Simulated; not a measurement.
# Ga32As32Ag: the cost of one run

Method: density functional theory, PAW datasets, plane waves.

## 1. The starting cell

65 atoms (32 Ga, 32 As, 1 Ag); a = 11.320 Å, b = 11.320 Å, c = 11.320 Å, α = 90.00°, β = 90.00°, γ = 90.00°. All atoms were shaken off their sites by about 0.02 Å along each axis; atoms next to an added one may be pushed further to make room. Defect site 1: (0.500, 0.500, 0.750). Starting moments add up to 1 μB.

Steps to follow: (2) PBEsol relaxation at the single k point (¼, ¼, ¼), on 1 × NVIDIA H100 80GB HBM3 with 4 threads of AMD EPYC 7R13; (3) HSE06 single point at the single k point (¼, ¼, ¼), on 1 × NVIDIA H100 80GB HBM3 with 4 threads of AMD EPYC 7R13; (4) PBEsol band at the single k point (¼, ¼, ¼), on 1 × NVIDIA H100 80GB HBM3 with 4 threads of AMD EPYC 7R13; (5) HSE06 single point at the single k point (¼, ¼, ¼), on 1 × NVIDIA H100 80GB HBM3 with 4 threads of AMD EPYC 7R13.

## 2. PBEsol relaxation in the fixed cell

in.yaml

```yaml
crystal:
  lattice:
    - [11.320000, 0.000000, 0.000000]
    - [0.000000, 11.320000, 0.000000]
    - [0.000000, 0.000000, 11.320000]
  atoms:
    - { symbol: Ga, position: [0.995517, 0.999182, 0.002253] }
    - { symbol: Ga, position: [0.998881, 0.001660, 0.498285] }
    - { symbol: Ga, position: [0.998635, 0.498586, 0.002112] }
    - { symbol: Ga, position: [0.998704, 0.500247, 0.498356] }
    - { symbol: Ga, position: [0.499623, 0.999562, 0.001474] }
    - { symbol: Ga, position: [0.498303, 0.002111, 0.500035] }
    - { symbol: Ga, position: [0.500212, 0.500616, 0.999796], spin: 0.091 }
    - { symbol: Ga, position: [0.502970, 0.500902, 0.500645], spin: 0.091 }
    - { symbol: Ga, position: [0.249233, 0.251015, 0.996274] }
    - { symbol: Ga, position: [0.248103, 0.250247, 0.499952] }
    - { symbol: Ga, position: [0.249093, 0.750824, 0.003042] }
    - { symbol: Ga, position: [0.249746, 0.749214, 0.499944] }
    - { symbol: Ga, position: [0.751119, 0.249876, 0.997914] }
    - { symbol: Ga, position: [0.750085, 0.247188, 0.500590] }
    - { symbol: Ga, position: [0.748649, 0.749478, 0.997410] }
    - { symbol: Ga, position: [0.752416, 0.749515, 0.500963] }
    - { symbol: Ga, position: [0.252056, 0.003710, 0.249131] }
    - { symbol: Ga, position: [0.250365, 0.999523, 0.753375] }
    - { symbol: Ga, position: [0.251159, 0.501044, 0.247279] }
    - { symbol: Ga, position: [0.252158, 0.497368, 0.748951], spin: 0.091 }
    - { symbol: Ga, position: [0.752775, 0.001540, 0.250627] }
    - { symbol: Ga, position: [0.749632, 0.000481, 0.746805] }
    - { symbol: Ga, position: [0.752559, 0.497024, 0.252194] }
    - { symbol: Ga, position: [0.748142, 0.501834, 0.746981], spin: 0.091 }
    - { symbol: Ga, position: [0.001569, 0.252267, 0.251058] }
    - { symbol: Ga, position: [0.996516, 0.248003, 0.750993] }
    - { symbol: Ga, position: [0.001243, 0.752046, 0.252141] }
    - { symbol: Ga, position: [0.001636, 0.749258, 0.749005] }
    - { symbol: Ga, position: [0.500164, 0.250965, 0.249443] }
    - { symbol: Ga, position: [0.503261, 0.248838, 0.748049], spin: 0.091 }
    - { symbol: Ga, position: [0.498756, 0.751609, 0.250818] }
    - { symbol: Ga, position: [0.500301, 0.749333, 0.754252], spin: 0.091 }
    - { symbol: As, position: [0.123960, 0.125707, 0.123449] }
    - { symbol: As, position: [0.125374, 0.126999, 0.624500] }
    - { symbol: As, position: [0.126837, 0.622736, 0.123399] }
    - { symbol: As, position: [0.123038, 0.623019, 0.627354] }
    - { symbol: As, position: [0.621628, 0.122002, 0.124208] }
    - { symbol: As, position: [0.623418, 0.125110, 0.625281] }
    - { symbol: As, position: [0.625085, 0.624617, 0.126803] }
    - { symbol: As, position: [0.625063, 0.626306, 0.621932], spin: 0.091 }
    - { symbol: As, position: [0.377996, 0.374045, 0.124805] }
    - { symbol: As, position: [0.373482, 0.371118, 0.624845], spin: 0.091 }
    - { symbol: As, position: [0.374979, 0.877993, 0.127391] }
    - { symbol: As, position: [0.373376, 0.874827, 0.625826] }
    - { symbol: As, position: [0.875887, 0.373531, 0.124781] }
    - { symbol: As, position: [0.876544, 0.377114, 0.626904] }
    - { symbol: As, position: [0.875458, 0.876812, 0.124147] }
    - { symbol: As, position: [0.875574, 0.876662, 0.619671] }
    - { symbol: As, position: [0.373729, 0.122495, 0.374370] }
    - { symbol: As, position: [0.376815, 0.126861, 0.875497] }
    - { symbol: As, position: [0.376077, 0.624476, 0.374122] }
    - { symbol: As, position: [0.374628, 0.624346, 0.875713], spin: 0.091 }
    - { symbol: As, position: [0.876014, 0.123989, 0.373647] }
    - { symbol: As, position: [0.876412, 0.126248, 0.875849] }
    - { symbol: As, position: [0.873066, 0.624031, 0.374404] }
    - { symbol: As, position: [0.874772, 0.624669, 0.876424] }
    - { symbol: As, position: [0.123087, 0.371645, 0.374896] }
    - { symbol: As, position: [0.124178, 0.371908, 0.875216] }
    - { symbol: As, position: [0.126484, 0.874959, 0.374367] }
    - { symbol: As, position: [0.127591, 0.876744, 0.873740] }
    - { symbol: As, position: [0.624667, 0.376553, 0.374596] }
    - { symbol: As, position: [0.622625, 0.372593, 0.875231], spin: 0.091 }
    - { symbol: As, position: [0.624733, 0.874574, 0.376397] }
    - { symbol: As, position: [0.626260, 0.878091, 0.874727] }
    - { symbol: Ag, position: [0.500374, 0.499901, 0.747869], spin: 0.091 }
  symmetry: { detect: false }
kpoints:
  mp_grid: { grid: [1, 1, 1], shift: [0.25, 0.25, 0.25] }
hamiltonian:
  xc: pbesol
magnetization:
  spin_polarized: true
scf:
  occupations: { method: fermi_dirac, width: 0.01 }
relax:
  f_tol: 0.03
  max_steps: 80
  escape_saddle: false
  adjacent_minimum: "off"
output:
  forces: true
  eigenvalues: true
  populations: true
```

Started as:

```sh
$ dft run in.yaml --threads 4 --pin off --max-ram 38950MiB --runs-dir r --events-out ev --progress --plain --backend cuda --devices 0, --max-vram 37GiB
```

Q: Estimate wall time and peak memory on 1 × NVIDIA H100 80GB HBM3 with 4 threads of AMD EPYC 7R13, shared host.

About 17 s, with a peak of 1.7 GiB on the host.
